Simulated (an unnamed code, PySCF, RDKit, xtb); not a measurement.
**C6H14S: ranking a sample of isomers**

A sample of isomers of C6H14S is drawn. Aim: find which of them has the lowest free energy at 298.15 K, then its properties. The sample is small against all isomers, and the most stable one of this formula need not be in it.

Plan: many cheap relaxations first (GFN2-xTB), then density-functional screening, relaxation at PBE-D3(BJ)/def2-SVP, vibrations (at GFN2-xTB) and a final energy. The numbers are computed, not measured.

## 1. Possible bonding patterns

Isomers were taken from a list of plausible structures; this is a sample, not all of them. That gives 14 candidates.

```tsv
label	SMILES	spin
c047	CC(C)CCCS	singlet
c116	CCCCCSC	singlet
c176	CC[C@H](S)C(C)C	singlet
c200	CCCCCCS	singlet
c242	CC(C)(C)CCS	singlet
c315	CCCCSCC	singlet
c338	CC(C)SC(C)C	singlet
c356	CS[C@H](C)C(C)C	singlet
c371	CC(C)C(C)(C)S	singlet
c385	CCC(C)(C)SC	singlet
c394	CC(C)[C@H](C)CS	singlet
c406	CSCCC(C)C	singlet
c783	CCC(CC)SC	singlet
c873	CCCC(C)(C)S	singlet
```

Candidates are built by distance geometry, with a force field where one applies, in up to four conformers (letters a to d).

## 2. First filter: tight binding

All 53 starts are relaxed the same way. One of them, c356a (taken from a list of plausible isomers, embedded by distance geometry and MMFF94), in full:

start.xyz

```xyz
21
c356a
C     -0.246197     2.324025    -1.626244
C     -0.941195    -0.003276    -0.161211
C     -2.091177     0.760270     0.614199
C      0.405888     0.076767     0.645768
C      0.229068    -0.553090     2.092250
C      1.502389    -0.694299    -0.025571
S     -0.823247     0.617369    -1.875233
H     -0.147822     2.838966    -2.564532
H      0.744967     2.351600    -1.113045
H     -0.980475     2.905926    -0.969868
H     -1.279624    -1.014260    -0.202526
H     -2.930220     0.782915    -0.034295
H     -1.786727     1.773405     0.869778
H     -2.335800     0.273244     1.483366
H      0.739068     1.055981     0.796836
H     -0.432969     0.062055     2.688922
H     -0.163641    -1.560833     2.035876
H      1.164662    -0.581182     2.587972
H      1.846134    -0.224782    -0.961459
H      2.418913    -0.706368     0.609058
H      1.242169    -1.748859    -0.229382
```

Command:

```console
xtb start.xyz --gfn 2 --opt
```

Log (excerpt; [...] marks lines left out):

```text
* xtb version 6.7.1
[...]
          :  # basis functions                  48          :
[...]
          :  # electrons                        44          :
[...]
          :  Hamiltonian                  GFN2-xTB          :
[...]
          :  net charge                          0          :
          :  unpaired electrons                  0          :
[...]
   *** convergence criteria satisfied after 11 iterations ***
[...]
   *** GEOMETRY OPTIMIZATION CONVERGED AFTER 10 ITERATIONS ***
[...]
   *** convergence criteria satisfied after 3 iterations ***
[...]
         ::                     SUMMARY                     ::
         :::::::::::::::::::::::::::::::::::::::::::::::::::::
         :: total energy             -23.233622007269 Eh    ::
         :: gradient norm              0.000519426739 Eh/a0 ::
         :: HOMO-LUMO gap              4.376061957142 eV    ::
         ::.................................................::
         :: SCC energy               -23.541633105202 Eh    ::
         :: -> isotropic ES            0.006506025999 Eh    ::
         :: -> anisotropic ES          0.005122367771 Eh    ::
         :: -> anisotropic XC          0.016178408970 Eh    ::
         :: -> dispersion             -0.015404925724 Eh    ::
         :: repulsion energy           0.308011097933 Eh    ::
         :: add. restraining           0.000000000000 Eh    ::
         :: total charge              -0.000000000000 e     ::
         :::::::::::::::::::::::::::::::::::::::::::::::::::::
[...]
        22        2.0000           -0.3498118              -9.5189 (HOMO)
        23                         -0.1889945              -5.1428 (LUMO)
[...]
          | TOTAL ENERGY              -23.233622007269 Eh   |
          | GRADIENT NORM               0.000519426739 Eh/α |
          | HOMO-LUMO GAP               4.376061957142 eV   |
           -------------------------------------------------
[...]
```

## 3. The minima found

53 of the 53 relaxations converged. 53 distinct structures remain, the lowest 22 here:

```tsv
label	start	SMILES after	spin	energy (kcal/mol)
c371b	drawn	CC(C)C(C)(C)S	singlet	0.0
c873b	drawn	CCCC(C)(C)S	singlet	0.0
c242a	drawn	CC(C)(C)CCS	singlet	0.2
c873a	drawn	CCCC(C)(C)S	singlet	0.3
c371a	drawn	CC(C)C(C)(C)S	singlet	0.6
c371c	drawn	CC(C)C(C)(C)S	singlet	0.7
c176a	drawn	CC[C@H](S)C(C)C	singlet	1.7
c394b	drawn	CC(C)[C@H](C)CS	singlet	1.7
c873c	drawn	CCCC(C)(C)S	singlet	1.7
c242b	drawn	CC(C)(C)CCS	singlet	1.9
c176c	drawn	CC[C@H](S)C(C)C	singlet	1.9
c176b	drawn	CC[C@H](S)C(C)C	singlet	2.0
c873d	drawn	CCCC(C)(C)S	singlet	2.2
c047b	drawn	CC(C)CCCS	singlet	2.3
c176d	drawn	CC[C@H](S)C(C)C	singlet	2.3
c394a	drawn	CC(C)[C@H](C)CS	singlet	2.4
c047c	drawn	CC(C)CCCS	singlet	2.5
c047a	drawn	CC(C)CCCS	singlet	2.5
c394c	drawn	CC(C)[C@H](C)CS	singlet	3.2
c394d	drawn	CC(C)[C@H](C)CS	singlet	3.3
c338b	drawn	CC(C)SC(C)C	singlet	3.5
c200a	drawn	CCCCCCS	singlet	3.6
```

## 4. Screening with a density functional

A choice of the minima (the low ones first, few conformers of a pattern, up to a cap) and the lowest that fell apart get a single point at r2SCAN-D4/def2-SVP on the tight-binding geometry, and one at HF/STO-3G for comparison. The lowest singlets are also tried as triplets at the same geometry (label ending in t). Within 60 kcal/mol but not screened, among others: c371c, c873c, c176b, c873d, c176d, c047a, c394c, c394d, c047d, c200b and 27 more. The first, c371b:

input.yaml

```yaml
crystal:
  periodic: [false, false, false]
  atoms:
    - {symbol: C, position_ang: [0.053347, 2.192192, -0.235170]}
    - {symbol: C, position_ang: [-0.561906, 0.808549, -0.449280]}
    - {symbol: C, position_ang: [-0.049211, 0.225463, -1.765833]}
    - {symbol: C, position_ang: [-0.327238, -0.136896, 0.747145]}
    - {symbol: C, position_ang: [-0.849795, 0.457827, 2.051498]}
    - {symbol: C, position_ang: [1.124339, -0.568425, 0.913536]}
    - {symbol: S, position_ang: [-1.277158, -1.709154, 0.443160]}
    - {symbol: H, position_ang: [-0.137062, 2.807438, -1.111742]}
    - {symbol: H, position_ang: [1.129811, 2.123963, -0.100719]}
    - {symbol: H, position_ang: [-0.377074, 2.693821, 0.626875]}
    - {symbol: H, position_ang: [-1.648538, 0.938510, -0.539401]}
    - {symbol: H, position_ang: [-0.390765, -0.798620, -1.895380]}
    - {symbol: H, position_ang: [-0.420030, 0.816916, -2.599753]}
    - {symbol: H, position_ang: [1.037224, 0.239397, -1.797831]}
    - {symbol: H, position_ang: [-0.193760, 1.253532, 2.397305]}
    - {symbol: H, position_ang: [-0.884438, -0.309584, 2.822059]}
    - {symbol: H, position_ang: [-1.852716, 0.861549, 1.923066]}
    - {symbol: H, position_ang: [1.468735, -1.121702, 0.044042]}
    - {symbol: H, position_ang: [1.216133, -1.215332, 1.783726]}
    - {symbol: H, position_ang: [1.765583, 0.297344, 1.060425]}
    - {symbol: H, position_ang: [-2.481880, -1.142103, 0.441406]}
basis:
  gaussian:
    orbitals: def2-SVP
hamiltonian:
  xc: {name: r2SCAN}
  dispersion: d4
scf:
  lower_state_search: "off"
```

Command:

```console
dft run input.yaml --threads 4 --pin off --max-ram 8700MiB --events-out events.jsonl --progress --plain --runs-dir runs
```

Log (excerpt; [...] marks lines left out):

```text
Warning: RAYON_NUM_THREADS=4 ignored (pool sized by the plan → 4); use --threads N
Functional definition: r2SCAN
  name "r2SCAN"
[...]
1965 factors; their error is unknown
[...]
mean field -17273.44538438 eV, -634.7874095141 hartree, gradient 9.3e-6 eV, S^2 0.000000; 0 other end points of the search recorded, 0 dependent functions left out
reference -17273.44539598 eV, -634.7874099404 hartree; 33, 33 occupied and 139, 139 virtual orbitals, 1965 factors
Total energy: -17273.59930062 eV, -634.7930658318 hartree
Checks for a lower state left out: stability, starts, cluster_reference, orbital_swaps, neighbouring_geometries, increment
```

It took 2 s on 4 threads of AMD EPYC 7R43 (Zen 3), shared host; peak memory 0.27 GiB.

Relative energies in kcal/mol, each column from its lowest structure that stays in one piece:

```tsv
label	SMILES	spin	GFN2-xTB	HF/STO-3G	r2SCAN-D4/def2-SVP
c873a	CCCC(C)(C)S	singlet	0.3	3.7	0.0
c371a	CC(C)C(C)(C)S	singlet	0.6	6.0	0.1
c873b	CCCC(C)(C)S	singlet	0.0	3.8	0.7
c371b	CC(C)C(C)(C)S	singlet	0.0	6.0	0.8
c176a	CC[C@H](S)C(C)C	singlet	1.7	4.2	1.7
c338a	CC(C)SC(C)C	singlet	3.7	0.0	2.0
c242a	CC(C)(C)CCS	singlet	0.2	2.6	2.1
c176c	CC[C@H](S)C(C)C	singlet	1.9	4.8	2.1
c394a	CC(C)[C@H](C)CS	singlet	2.4	4.6	2.5
c338b	CC(C)SC(C)C	singlet	3.5	1.5	3.0
c394b	CC(C)[C@H](C)CS	singlet	1.7	3.6	3.2
c047b	CC(C)CCCS	singlet	2.3	2.1	3.4
c200a	CCCCCCS	singlet	3.6	2.0	3.7
c047c	CC(C)CCCS	singlet	2.5	2.4	3.7
c242b	CC(C)(C)CCS	singlet	1.9	6.0	4.0
c200d	CCCCCCS	singlet	3.6	2.0	5.1
c873at	CCCC(C)(C)S	triplet	–	–	122.5
c371at	CC(C)C(C)(C)S	triplet	–	–	124.0
```

## 5. Third filter: density-functional geometries

7 candidates are relaxed at PBE-D3(BJ)/def2-SVP (chosen among the lowest in one piece, one conformer a pattern). The first, c873a:

input.yaml

```yaml
crystal:
  periodic: [false, false, false]
  atoms:
    - {symbol: C, position_ang: [-0.768929, 2.776637, -1.258628]}
    - {symbol: C, position_ang: [-1.011149, 1.416415, -0.615035]}
    - {symbol: C, position_ang: [0.274268, 0.867828, 0.000714]}
    - {symbol: C, position_ang: [0.175577, -0.524535, 0.633693]}
    - {symbol: C, position_ang: [-0.882949, -0.608487, 1.724794]}
    - {symbol: C, position_ang: [1.538030, -0.925477, 1.193829]}
    - {symbol: S, position_ang: [-0.206984, -1.789018, -0.672138]}
    - {symbol: H, position_ang: [-1.689111, 3.162303, -1.691383]}
    - {symbol: H, position_ang: [-0.024914, 2.698747, -2.048242]}
    - {symbol: H, position_ang: [-0.411156, 3.491206, -0.520226]}
    - {symbol: H, position_ang: [-1.781054, 1.519642, 0.152022]}
    - {symbol: H, position_ang: [-1.377689, 0.724764, -1.376687]}
    - {symbol: H, position_ang: [0.618515, 1.561090, 0.773981]}
    - {symbol: H, position_ang: [1.042484, 0.832529, -0.775887]}
    - {symbol: H, position_ang: [-0.665625, 0.119048, 2.505418]}
    - {symbol: H, position_ang: [-1.878069, -0.409245, 1.333570]}
    - {symbol: H, position_ang: [-0.884366, -1.601921, 2.168819]}
    - {symbol: H, position_ang: [1.498155, -1.932397, 1.603684]}
    - {symbol: H, position_ang: [1.835664, -0.238705, 1.983764]}
    - {symbol: H, position_ang: [2.293850, -0.904935, 0.411470]}
    - {symbol: H, position_ang: [-1.502343, -1.504528, -0.778897]}
basis:
  gaussian:
    orbitals: def2-SVP
scf:
  lower_state_search: "off"
hamiltonian:
  xc: {name: PBE}
  dispersion: d3bj
relax:
  f_tol: 0.006
```

Command:

```console
dft run input.yaml --threads 4 --pin off --max-ram 8700MiB --events-out events.jsonl --progress --plain --runs-dir runs
```

Log (excerpt; [...] marks lines left out):

```text
Warning: RAYON_NUM_THREADS=4 ignored (pool sized by the plan → 4); use --threads N
[...]
Functional definition: PBE
  name "PBE"
[...]
1965 factors; their error is unknown
[...]
mean field -17264.21934738 eV, -634.4483589079 hartree, gradient 7.5e-6 eV, S^2 0.000000; 0 other end points of the search recorded, 0 dependent functions left out
[...]
reference -17264.21938592 eV, -634.4483603244 hartree; 33, 33 occupied and 139, 139 virtual orbitals, 1965 factors
[...]
Atom 17 at     1.518743    -1.958856     1.639808 Å, force     0.000322    -0.000013     0.000069 eV/Å
Atom 18 at     1.879957    -0.224366     1.944099 Å, force     0.000216    -0.000324    -0.000082 eV/Å
Atom 19 at     2.305638    -0.962701     0.366748 Å, force    -0.000153     0.000103     0.000026 eV/Å
Atom 20 at    -1.537382    -1.494726    -0.825831 Å, force    -0.000127    -0.000609    -0.000771 eV/Å
Dipole moment:    -0.081058     0.240838     0.185800 e Å
Checks for a lower state left out: stability, starts, cluster_reference, orbital_swaps, neighbouring_geometries, increment
```

It took 11 s on 4 threads of AMD EPYC 7R43 (Zen 3), shared host; peak memory 0.26 GiB.

Energy change by step (eV): 0.0000, -0.1182, -0.1301, -0.1310, -0.1314, -0.1316, -0.1316, -0.1316.

After the run. Some bond lengths: C1–C2 1.530 Å, C2–C3 1.530 Å, C3–C4 1.545 Å, C4–C5 1.533 Å, C4–C6 1.536 Å, C4–S7 1.870 Å, C1–H8 1.109 Å, C1–H9 1.110 Å, C1–H10 1.110 Å, C2–H11 1.112 Å, C2–H12 1.111 Å, C3–H13 1.115 Å, C3–H14 1.112 Å, C5–H15 1.112 Å, C5–H16 1.108 Å, C5–H17 1.107 Å. Some angles: C1–C2–C3 112.6°, C2–C3–C4 117.3°, C3–C4–C5 112.3°, C3–C4–C6 109.2°, C3–C4–S7 110.9°, C5–C4–C6 110.1°, C5–C4–S7 109.7°, C6–C4–S7 104.4°, C1–C2–H11 109.4°, C1–C2–H12 109.5°.

## 6. After refinement

```tsv
label	spin	r2SCAN-D4/def2-SVP (kcal/mol)	PBE-D3(BJ)/def2-SVP, relaxed (kcal/mol)	time
c873a	singlet	0.0	0.0	11 s
c371a	singlet	0.1	0.2	8.7 s
c176a	singlet	1.7	0.9	11 s
c338a	singlet	2.0	1.3	17 s
c394a	singlet	2.5	1.9	11 s
c242a	singlet	2.1	2.0	7.2 s
c047b	singlet	3.4	2.7	11 s
```

c873a: Some bond lengths: C1–C2 1.530 Å, C2–C3 1.530 Å, C3–C4 1.545 Å, C4–C5 1.533 Å, C4–C6 1.536 Å, C4–S7 1.870 Å, C1–H8 1.109 Å, C1–H9 1.110 Å, C1–H10 1.110 Å, C2–H11 1.112 Å, C2–H12 1.111 Å, C3–H13 1.115 Å, C3–H14 1.112 Å, C5–H15 1.112 Å, C5–H16 1.108 Å, C5–H17 1.107 Å. Some angles: C1–C2–C3 112.6°, C2–C3–C4 117.3°, C3–C4–C5 112.3°, C3–C4–C6 109.2°, C3–C4–S7 110.9°, C5–C4–C6 110.1°, C5–C4–S7 109.7°, C6–C4–S7 104.4°, C1–C2–H11 109.4°, C1–C2–H12 109.5°.

c371a: Some bond lengths: C1–C2 1.534 Å, C2–C3 1.534 Å, C2–C4 1.563 Å, C4–C5 1.538 Å, C4–C6 1.535 Å, C4–S7 1.871 Å, C1–H8 1.107 Å, C1–H9 1.110 Å, C1–H10 1.108 Å, C2–H11 1.116 Å, C3–H12 1.108 Å, C3–H13 1.110 Å, C3–H14 1.108 Å, C5–H15 1.107 Å, C5–H16 1.110 Å, C5–H17 1.108 Å. Some angles: C1–C2–C3 109.8°, C1–C2–C4 113.4°, C3–C2–C4 113.6°, C2–C4–C5 111.1°, C2–C4–C6 111.4°, C2–C4–S7 111.6°, C5–C4–C6 108.9°, C5–C4–S7 104.4°, C6–C4–S7 109.2°, C1–C2–H11 107.9°.

c176a: Some bond lengths: C1–C2 1.527 Å, C2–C3 1.535 Å, C3–C4 1.548 Å, C4–C5 1.535 Å, C4–C6 1.533 Å, C3–S7 1.867 Å, C1–H8 1.111 Å, C1–H9 1.108 Å, C1–H10 1.109 Å, C2–H11 1.111 Å, C2–H12 1.114 Å, C3–H13 1.111 Å, S7–H14 1.360 Å, C4–H15 1.115 Å, C5–H16 1.108 Å, C5–H17 1.109 Å. Some angles: C1–C2–C3 114.4°, C2–C3–C4 113.6°, C2–C3–S7 111.7°, C4–C3–S7 109.4°, C3–C4–C5 113.1°, C3–C4–C6 111.8°, C5–C4–C6 111.2°, C1–C2–H11 109.6°, C1–C2–H12 109.7°, C3–C2–H11 109.1°.

c338a: Some bond lengths: C1–C2 1.528 Å, C2–C3 1.530 Å, C4–C5 1.530 Å, C4–C6 1.528 Å, C2–S7 1.848 Å, C4–S7 1.848 Å, C1–H8 1.111 Å, C1–H9 1.109 Å, C1–H10 1.108 Å, C2–H11 1.112 Å, C3–H12 1.109 Å, C3–H13 1.110 Å, C3–H14 1.108 Å, C4–H15 1.112 Å, C5–H16 1.108 Å, C5–H17 1.109 Å. Some angles: C1–C2–C3 112.3°, C1–C2–S7 112.2°, C3–C2–S7 106.9°, C5–C4–C6 112.3°, C5–C4–S7 106.9°, C6–C4–S7 112.2°, C2–S7–C4 102.2°, C1–C2–H11 109.6°, C3–C2–H11 108.7°, S7–C2–H11 106.9°.

## 7. Harmonic analysis of the finalists

The lowest few in one piece go on as finalists. In this search the thermal terms come from GFN2-xTB at its own nearest minimum. The first, c873a:

start.xyz

```xyz
21
c873a
C     -0.784250     2.805167    -1.259752
C     -0.999194     1.413113    -0.663303
C      0.260680     0.857424     0.003305
C      0.165623    -0.546233     0.641198
C     -0.872131    -0.603665     1.768624
C      1.547402    -0.952966     1.175866
S     -0.231796    -1.840541    -0.649312
H     -1.703458     3.187827    -1.747090
H      0.020315     2.794691    -2.024464
H     -0.488066     3.539163    -0.481175
H     -1.834123     1.450903     0.069707
H     -1.317975     0.711610    -1.464286
H      0.586313     1.560943     0.805168
H      1.083989     0.839356    -0.743372
H     -0.615487     0.133648     2.559956
H     -1.892426    -0.367077     1.406800
H     -0.900165    -1.611755     2.225940
H      1.518743    -1.958856     1.639808
H      1.879957    -0.224366     1.944099
H      2.305638    -0.962701     0.366748
H     -1.537382    -1.494726    -0.825831
```

Command:

```console
xtb start.xyz --gfn 2 --ohess tight
```

Log (excerpt; [...] marks lines left out):

```text
[...]
         ::                     SUMMARY                     ::
         :::::::::::::::::::::::::::::::::::::::::::::::::::::
         :: total energy             -23.240142255407 Eh    ::
         :: gradient norm              0.000143082420 Eh/a0 ::
         :: HOMO-LUMO gap              4.453316041074 eV    ::
         ::.................................................::
         :: SCC energy               -23.544589746778 Eh    ::
         :: -> isotropic ES            0.008317458097 Eh    ::
         :: -> anisotropic ES          0.005421242027 Eh    ::
         :: -> anisotropic XC          0.014684630127 Eh    ::
         :: -> dispersion             -0.014960605613 Eh    ::
         :: repulsion energy           0.304447491372 Eh    ::
         :: add. restraining           0.000000000000 Eh    ::
         :: total charge              -0.000000000000 e     ::
         :::::::::::::::::::::::::::::::::::::::::::::::::::::
[...]
          | TOTAL ENERGY              -23.240142255408 Eh   |
          | TOTAL ENTHALPY            -23.044255309297 Eh   |
          | TOTAL FREE ENERGY         -23.090023078208 Eh   |
          | GRADIENT NORM               0.000143102650 Eh/α |
[...]
```

## 8. Zero-point energy and free-energy terms

As xtb prints them, at 298.15 K, with its own treatment of low modes:

```tsv
label	SMILES	spin	lowest mode (cm⁻¹)	zero-point (kcal/mol)	G − E (kcal/mol)
c873a	CCCC(C)(C)S	singlet	54	116.0	94.2
c371a	CC(C)C(C)(C)S	singlet	59	115.9	94.7
c176a	CC[C@H](S)C(C)C	singlet	69	116.1	94.3
c338a	CC(C)SC(C)C	singlet	49	116.9	95.3
c394a	CC(C)[C@H](C)CS	singlet	58	116.4	94.8
c242a	CC(C)(C)CCS	singlet	52	116.1	94.4
c047b	CC(C)CCCS	singlet	44	116.5	94.6
```

## 9. Energies at the top level

Single points at CCSD(T)/def2-SVP + MP2/def2-TZVPP - MP2/def2-SVP on the refined geometries decide the order.

c873a, CCSD(T)/def2-SVP:

input.yaml

```yaml
crystal:
  periodic: [false, false, false]
  atoms:
    - {symbol: C, position_ang: [-0.784250, 2.805167, -1.259752]}
    - {symbol: C, position_ang: [-0.999194, 1.413113, -0.663303]}
    - {symbol: C, position_ang: [0.260680, 0.857424, 0.003305]}
    - {symbol: C, position_ang: [0.165623, -0.546233, 0.641198]}
    - {symbol: C, position_ang: [-0.872131, -0.603665, 1.768624]}
    - {symbol: C, position_ang: [1.547402, -0.952966, 1.175866]}
    - {symbol: S, position_ang: [-0.231796, -1.840541, -0.649312]}
    - {symbol: H, position_ang: [-1.703458, 3.187827, -1.747090]}
    - {symbol: H, position_ang: [0.020315, 2.794691, -2.024464]}
    - {symbol: H, position_ang: [-0.488066, 3.539163, -0.481175]}
    - {symbol: H, position_ang: [-1.834123, 1.450903, 0.069707]}
    - {symbol: H, position_ang: [-1.317975, 0.711610, -1.464286]}
    - {symbol: H, position_ang: [0.586313, 1.560943, 0.805168]}
    - {symbol: H, position_ang: [1.083989, 0.839356, -0.743372]}
    - {symbol: H, position_ang: [-0.615487, 0.133648, 2.559956]}
    - {symbol: H, position_ang: [-1.892426, -0.367077, 1.406800]}
    - {symbol: H, position_ang: [-0.900165, -1.611755, 2.225940]}
    - {symbol: H, position_ang: [1.518743, -1.958856, 1.639808]}
    - {symbol: H, position_ang: [1.879957, -0.224366, 1.944099]}
    - {symbol: H, position_ang: [2.305638, -0.962701, 0.366748]}
    - {symbol: H, position_ang: [-1.537382, -1.494726, -0.825831]}
basis:
  gaussian:
    orbitals: def2-SVP
correlation:
  method: ccsd_t
  frozen_orbitals: {H: 0, S: 5, C: 1}
```

Command:

```console
dft run input.yaml --threads 4 --pin off --max-ram 8700MiB --events-out events.jsonl --progress --plain --runs-dir runs
```

Log (excerpt; [...] marks lines left out):

```text
Warning: RAYON_NUM_THREADS=4 ignored (pool sized by the plan → 4); use --threads N
Functional definition: HF
  name "HF"
[...]
1771 factors; integrals over basis functions are off by at most 1.2e-3 eV
[...]
mean field -17213.88032840 eV, -632.5984340815 hartree, gradient 2.2e-6 eV, S^2 0.000000; 0 other end points of the search recorded, 0 dependent functions left out
11 core orbitals not correlated: weight in the atoms' cores, before any rotation towards them, 1.000 or more for the frozen orbitals, at most 0.000 for the correlated occupied ones
reference -17213.88032840 eV, -632.5984340815 hartree; 22, 22 occupied and 139, 139 virtual orbitals, 1771 factors
second order -27.56902569 eV of doubles, -0.00000000 eV of singles
cycle   1  -29.25056756 eV  change    -1.7e0 eV  update   1.1e-1
[...]
cycle   8  -30.15018445 eV  change   -1.0e-5 eV  update   2.7e-5
perturbative correction -0.95368361 eV, -0.0350472263 hartree
Total energy: -17244.98419646 eV, -633.7414801499 hartree
```

Wall time 49 s (4 threads of AMD EPYC 7R43 (Zen 3), shared host); peak memory 2.2 GiB.

## 10. c873a at MP2/def2-TZVPP

input.yaml, as its differences from that of step 9:

```diff
@@ -26,5 +26,6 @@
   gaussian:
-    orbitals: def2-SVP
+    orbitals: def2-TZVPP
+total_charge: 0
 correlation:
-  method: ccsd_t
+  method: mp2
   frozen_orbitals: {H: 0, S: 5, C: 1}
```

Command:

```console
dft run input.yaml --threads 4 --pin off --max-ram 8700MiB --events-out events.jsonl --progress --plain --runs-dir runs
```

Log (excerpt; [...] marks lines left out):

```text
Warning: RAYON_NUM_THREADS=4 ignored (pool sized by the plan → 4); use --threads N
[... 2 set-up lines as earlier in the session ...]
[...]
2442 factors; integrals over basis functions are off by at most 1.2e-3 eV
[...]
mean field -17224.45183471 eV, -632.9869297729 hartree, gradient 3.8e-6 eV, S^2 0.000000; 0 other end points of the search recorded, 0 dependent functions left out
11 core orbitals not correlated: weight in the atoms' cores, before any rotation towards them, 1.000 or more for the frozen orbitals, at most 0.000 for the correlated occupied ones
reference -17224.45183471 eV, -632.9869297729 hartree; 22, 22 occupied and 391, 391 virtual orbitals, 2442 factors
second order -33.95532716 eV of doubles, -0.00000000 eV of singles
Total energy: -17258.40716187 eV, -634.2347650302 hartree
```

It took 12 s on 4 threads of AMD EPYC 7R43 (Zen 3), shared host; peak memory 2 GiB.

(Continued in part 2 of 2.)
